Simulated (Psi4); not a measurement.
# CH2FNOSi (SMILES O=C=N[SiH2]F): wB97X-V/cc-pVDZ

What is the energy change on altering one bond length of CH2FNOSi at wB97X-V/cc-pVDZ? 

The calculation is run with Psi4 1.11.

## (1) The molecule

CH2FNOSi: 7 atoms, total charge 0, spin state singlet. As SMILES, `O=C=N[SiH2]F`. The coordinates come from a PBE0-D4/def2-TZVP relaxation. This is one conformer, not always the lowest.

Bond lengths: O1–C2 1.162 Å, C2–N3 1.195 Å, N3–Si4 1.694 Å, Si4–F5 1.591 Å, Si4–H6 1.475 Å, Si4–H7 1.475 Å. Angles: O1–C2–N3 178.4°, C2–N3–Si4 166.0°, N3–Si4–F5 109.2°, N3–Si4–H6 109.0°, N3–Si4–H7 109.0°, F5–Si4–H6 108.2°, F5–Si4–H7 108.2°, H6–Si4–H7 113.2°.

## (2) A single-point energy at wB97X-V/cc-pVDZ

Input file run.py:

```python
import psi4

psi4.set_memory('2200 MB')
psi4.set_num_threads(1)
psi4.core.set_output_file('output.dat', False)

molecule = psi4.geometry("""
0 1
O     -1.08432485    -5.49532357    -1.04312882
C     -0.57995695    -3.43344340    -0.48395886
N     -0.03590480    -1.33452459     0.14380816
Si     0.40081091     1.82982181     0.35696926
F     -0.79406292     3.15773235    -2.06169120
H     -0.92653272     2.77846432     2.61689274
H      3.13562256     2.36896067     0.38493721
units au
symmetry c1
no_reorient
no_com
""")

psi4.set_options({
    'basis': 'cc-pVDZ',
    'puream': True,
    'e_convergence': 1e-09,
    'd_convergence': 1e-08,
    'scf_type': 'pk',
    'dft_radial_points': 99,
    'dft_spherical_points': 590,
})

result, w = psi4.energy("wb97x-v", return_wfn=True)
print(f'total energy {result:.8f} hartree = {result * 27.211386:.5f} eV')
for k, v in sorted(psi4.core.scalar_variables().items()):
    print(f'{k:45s} {v:18.10f}')
```

Run with:

```
python run.py
```

output.dat:

```text
[...]
  Running in c1 symmetry.
[...]
  Nuclear repulsion =  204.922898997471236
[...]
  Multiplicity = 1
[...]
  Nalpha       = 23
  Nbeta        = 23
[...]
    Number of basis functions: 84
[...]
   @RKS iter   1:  -558.43879199400840   -7.00773e-01   7.45811e-03 DIIS/ADIIS
[...]
   @RKS iter  12:  -558.58313682593291   -3.75167e-12   4.24777e-09 DIIS
[...]
    Orbital Energies [Eh]
    ---------------------
    Doubly Occupied:
       1A    -66.236343     2A    -24.773242     3A    -19.284217
       4A    -14.444195     5A    -10.442703     6A     -5.469882
       7A     -3.822928     8A     -3.820085     9A     -3.817437
      10A     -1.326275    11A     -1.252257    12A     -1.080596
      13A     -0.765049    14A     -0.638981    15A     -0.617881
      16A     -0.598333    17A     -0.596838    18A     -0.567167
      19A     -0.566156    20A     -0.518340    21A     -0.471639
      22A     -0.421077    23A     -0.404850
[...]
  @RKS Final Energy:  -558.58313682593291
   => Energetics <=
    Nuclear Repulsion Energy =            204.9228989974712363
    One-Electron Energy =               -1177.1439519588441271
    Two-Electron Energy =                 451.9718027018751627
    DFT Exchange-Correlation Energy =     -38.5230436104423006
    Empirical Dispersion Energy =           0.0000000000000000
    VV10 Nonlocal Energy =                  0.1891570440070538
    Total Energy =                       -558.5831368259329111
[...]
 Multipole Moments:
 ------------------------------------------------------------------------------------
     Multipole            Electronic (a.u.)      Nuclear  (a.u.)        Total (a.u.)
 ------------------------------------------------------------------------------------
 L = 1.  Multiply by 2.5417464519 to convert [e a0] to [Debye]
 Dipole X            :         12.0209058          -11.7317978            0.2891080
 Dipole Y            :         15.0735332          -14.7203996            0.3531336
 Dipole Z            :         21.2605731          -20.7979478            0.4626253
 Magnitude           :                                                    0.6498530
[...]
```

The script printed:

```text
total energy -558.58313683 hartree = -15199.82135 eV
CURRENT ENERGY                                   -558.5831368259
CURRENT REFERENCE ENERGY                         -558.5831368259
DD SOLVATION ENERGY                                 0.0000000000
DFT FUNCTIONAL TOTAL ENERGY                      -558.5831368259
DFT TOTAL ENERGY                                 -558.5831368259
DFT VV10 ENERGY                                     0.1891570440
DFT XC ENERGY                                     -38.5230436104
GRID ELECTRONS ALPHA                               22.9999993349
GRID ELECTRONS BETA                                22.9999993349
GRID ELECTRONS TOTAL                               45.9999986698
NUCLEAR REPULSION ENERGY                          204.9228989975
ONE-ELECTRON ENERGY                             -1177.1439519588
PCM POLARIZATION ENERGY                             0.0000000000
PE ENERGY                                           0.0000000000
SCF ITERATION ENERGY                             -558.5831368259
SCF ITERATIONS                                     12.0000000000
SCF TOTAL ENERGY                                 -558.5831368259
TWO-ELECTRON ENERGY                               451.9718027019
XC GRID RADIAL POINTS                              99.0000000000
XC GRID SPHERICAL POINTS                          590.0000000000
XC GRID TOTAL POINTS                           389767.0000000000
```

Run time: 74 s. Hardware: 1 thread of Intel Xeon 6975P-C (Granite Rapids), shared host; peak memory 1.2 GiB.

## (3) The distorted shape, same level

Input file ch2fnosi.dat:

```
memory 2200 mb

molecule molecule1 {
  O     -0.707253    -3.453564    -0.699954
  C     -0.306900    -1.816900    -0.256100
  N     -0.019000    -0.706200     0.076100
  Si     0.212100     0.968300     0.188900
  F     -0.420200     1.671000    -1.091000
  H     -0.490300     1.470300     1.384800
  H      1.659300     1.253600     0.203700
  symmetry c1
}

set {
  reference rks
  puream true
  e_convergence 1e-09
  d_convergence 1e-08
  scf_type pk
  dft_radial_points 99
  dft_spherical_points 590
}

energy('wb97x-v/cc-pVDZ')
print_variables()
```

Run with:

```
psi4 ch2fnosi.dat ch2fnosi.out -n 1
```

ch2fnosi.out:

```text
[...]
  Running in c1 symmetry.
[...]
  Nuclear repulsion =  192.249728400742271
[...]
  Multiplicity = 1
[...]
  Nalpha       = 23
  Nbeta        = 23
[...]
    Number of basis functions: 84
[...]
   @RKS iter   1:  -558.13082177878368   -1.11439e+00   9.13164e-03 ADIIS/DIIS
[...]
   @RKS iter  14:  -558.39522189543504   -2.21689e-11   8.61090e-09 DIIS
[...]
    Orbital Energies [Eh]
    ---------------------
    Doubly Occupied:
       1A    -66.267553     2A    -24.800184     3A    -19.253457
       4A    -14.506084     5A    -10.466204     6A     -5.502442
       7A     -3.855450     8A     -3.852797     9A     -3.849500
      10A     -1.352568    11A     -1.131827    12A     -1.001340
      13A     -0.812432    14A     -0.663316    15A     -0.606301
      16A     -0.602026    17A     -0.557079    18A     -0.550968
      19A     -0.539345    20A     -0.528359    21A     -0.475319
      22A     -0.371913    23A     -0.370751
[...]
  @RKS Final Energy:  -558.39522189543504
   => Energetics <=
    Nuclear Repulsion Energy =            192.2497284007422707
    One-Electron Energy =               -1151.5912563190272522
    Two-Electron Energy =                 439.0665493457000252
    DFT Exchange-Correlation Energy =     -38.3100289139958363
    Empirical Dispersion Energy =           0.0000000000000000
    VV10 Nonlocal Energy =                  0.1897855911459048
    Total Energy =                       -558.3952218954350428
[...]
 Multipole Moments:
 ------------------------------------------------------------------------------------
     Multipole            Electronic (a.u.)      Nuclear  (a.u.)        Total (a.u.)
 ------------------------------------------------------------------------------------
 L = 1.  Multiply by 2.5417464519 to convert [e a0] to [Debye]
 Dipole X            :         -1.0793505            1.6629529            0.5836024
 Dipole Y            :          0.3627280            1.2499390            1.6126670
 Dipole Z            :         -2.0253340            2.8028446            0.7775106
 Magnitude           :                                                    1.8830320
[...]
```

It took 77 s on 1 thread of Intel Xeon 6975P-C (Granite Rapids), shared host; peak memory 1.2 GiB.

## (4) Summary of results

Level: wB97X-V/cc-pVDZ.

```
                                                         quantity          value
                                        first shape: total energy  -558.58314 Eh
                                       first shape: dipole moment         1.65 D
                                         first shape: HOMO energy      -11.02 eV
                                         first shape: LUMO energy        2.30 eV
                                       first shape: HOMO–LUMO gap       13.32 eV
                                    distorted shape: total energy  -558.39522 Eh
                                   distorted shape: dipole moment         4.79 D
                                     distorted shape: HOMO energy      -10.09 eV
                                     distorted shape: LUMO energy        0.56 eV
                                   distorted shape: HOMO–LUMO gap       10.65 eV
energy change with the O1–C2 bond stretched from 1.162 to 1.742 Å       5.113 eV
```

In words: With the O1–C2 bond stretched from 1.162 to 1.742 Å the energy rises by 5.11 eV (493 kJ/mol). The first shape isn't relaxed at this level, so the change isn't measured from a minimum.
